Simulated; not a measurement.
# C10H8: energies up the ladder

An exercise on one series of results from a longer session: the logs are not shown, and one member is left open.

Program: an electronic-structure code. Level of theory: the levels named in each step. These are calculated values, not measurements.

## The starting structure

Bond lengths (14 of 19 bonds, heavy atoms first): C1–C2 1.388 Å, C2–C3 1.387 Å, C3–C4 1.382 Å, C4–C5 1.396 Å, C5–C6 1.392 Å, C6–C7 1.391 Å, C4–C8 1.487 Å, C7–C8 1.396 Å, C8–C9 1.382 Å, C1–C10 1.388 Å, C9–C10 1.387 Å, C1–H11 1.084 Å, C2–H12 1.083 Å, C3–H13 1.085 Å. Angles (14 of 30 angles, heavy atoms first): C1–C2–C3 128.8°, C2–C1–C10 129.9°, C2–C3–C4 128.6°, C3–C4–C5 126.0°, C3–C4–C8 127.6°, C5–C4–C8 106.4°, C4–C5–C6 108.9°, C5–C6–C7 109.6°, C6–C7–C8 108.9°, C4–C8–C7 106.4°, C4–C8–C9 127.6°, C7–C8–C9 126.0°, C8–C9–C10 128.6°, C1–C10–C9 128.8°.

Structure file:

```xyz
18

C    -2.4716    0.2897    0.1242
C    -1.7509    1.4616   -0.0609
C    -0.3784    1.6297   -0.1743
C     0.6147    0.6702   -0.1240
C     1.9865    0.9015   -0.2453
C     2.6583   -0.3132   -0.1433
C     1.7387   -1.3392    0.0505
C     0.4526   -0.7956    0.0682
C    -0.7249   -1.5001    0.2320
C    -2.0256   -1.0179    0.2584
H    -3.5477    0.4140    0.1733
H    -2.3423    2.3666   -0.1306
H    -0.0335    2.6479   -0.3217
H     2.4420    1.8633   -0.3959
H     3.7253   -0.4398   -0.2047
H     1.9726   -2.3819    0.1650
H    -0.6113   -2.5721    0.3554
H    -2.7997   -1.7625    0.3996
```


The input, input.yaml:

```yaml
crystal:
  periodic: [false, false, false]
  atoms:
    - { symbol: C, position_ang: [-2.47393654, 0.29026834, 0.12745989] }
    - { symbol: C, position_ang: [-1.7536708, 1.46228199, -0.06431985] }
    - { symbol: C, position_ang: [-0.37916347, 1.62641324, -0.17607722] }
    - { symbol: C, position_ang: [0.61790536, 0.66926984, -0.12507684] }
    - { symbol: C, position_ang: [1.98956414, 0.90752812, -0.24575451] }
    - { symbol: C, position_ang: [2.66019586, -0.31288567, -0.1406941] }
    - { symbol: C, position_ang: [1.74009188, -1.34641393, 0.04750883] }
    - { symbol: C, position_ang: [0.45571006, -0.79612589, 0.06556804] }
    - { symbol: C, position_ang: [-0.7249283, -1.49744015, 0.23025298] }
    - { symbol: C, position_ang: [-2.02828465, -1.01871763, 0.25832493] }
    - { symbol: H, position_ang: [-3.55162169, 0.41687358, 0.18375106] }
    - { symbol: H, position_ang: [-2.34417405, 2.36992489, -0.13632968] }
    - { symbol: H, position_ang: [-0.03398659, 2.64716769, -0.32434918] }
    - { symbol: H, position_ang: [2.44204541, 1.87774461, -0.39496171] }
    - { symbol: H, position_ang: [3.7337094, -0.43900616, -0.19680972] }
    - { symbol: H, position_ang: [1.96894061, -2.39666876, 0.16115332] }
    - { symbol: H, position_ang: [-0.61167808, -2.57205294, 0.35456372] }
    - { symbol: H, position_ang: [-2.80197853, -1.76610116, 0.40154004] }
basis:
  gaussian: { orbitals: def2-SVP }
hamiltonian:
  xc: pbe0
  dispersion: d4
relax:
  f_tol: 0.004
  max_steps: 80
```

Run with:

```console
dft run input.yaml --threads 8 --pin off --max-ram 22528MiB --backend cpu --events-out ev --progress --plain --runs-dir out
```

Among the steps run: Relaxation, PBE0-D4/def2-SVP; Frequencies, PBE0-D4/def2-SVP; Single point, PBE-D4/def2-TZVPP; Single point, r2SCAN-D4/def2-TZVPP; Single point, B3LYP-D4/def2-TZVPP; Single point, wB97M-V/def2-TZVPP; Single point, PBE0-D4/def2-TZVPP; Single point, LDA/def2-TZVPP; Single point, PBE0-D4/def2-SVP; Single point, PBE-D4/def2-SVP; The cation of multiplicity 2 at the same geometry, PBE0-D4/def2-TZVPP; The cation of multiplicity 2 at the same geometry, PBE-D4/def2-TZVPP; The cation of multiplicity 2 at the same geometry, r2SCAN-D4/def2-TZVPP; The cation of multiplicity 2 at the same geometry, B3LYP-D4/def2-TZVPP; The cation of multiplicity 2 at the same geometry, wB97M-V/def2-TZVPP.

One table of the session follows, with a row left open; its other results are not shown here.

It belongs to the step «Vertical ionisation energy». 

```
               level  vertical ionisation energy (eV)  from wB97M-V/def2-TZVPP (eV)
  PBE0-D4/def2-TZVPP                            7.356                        +0.061
   PBE-D4/def2-TZVPP                                ?                             ?
r2SCAN-D4/def2-TZVPP                            7.306                        +0.011
 B3LYP-D4/def2-TZVPP                            7.395                        +0.100
  wB97M-V/def2-TZVPP                            7.295                        +0.000
```

**Question.** Estimate the row for PBE-D4/def2-TZVPP.

**Answer.** vertical ionisation energy (eV): 7.418; from wB97M-V/def2-TZVPP (eV): +0.123. In the column «vertical ionisation energy (eV)» it is the highest.

Time and hardware: 17 timed runs behind this (inputs of 18 atoms) needed 0.76 s to 2.3 min of wall time each (median 5.7 s), on 8 threads of Intel Xeon 6975P-C (Granite Rapids). Among them: PBE-D4/def2-SVP single point, 0.76 s; LDA/def2-TZVPP single point, 1.6 s; PBE0-D4/def2-TZVPP single point, 3.2 s; r2SCAN-D4/def2-TZVPP single point, 3.7 s; wB97M-V/def2-TZVPP single point, 7.8 s; PBE0-D4/def2-SVP vibrational analysis, 2.3 min. Each time covers all that its run computed. The hosts were shared, so the times are rough. The program was a development build.
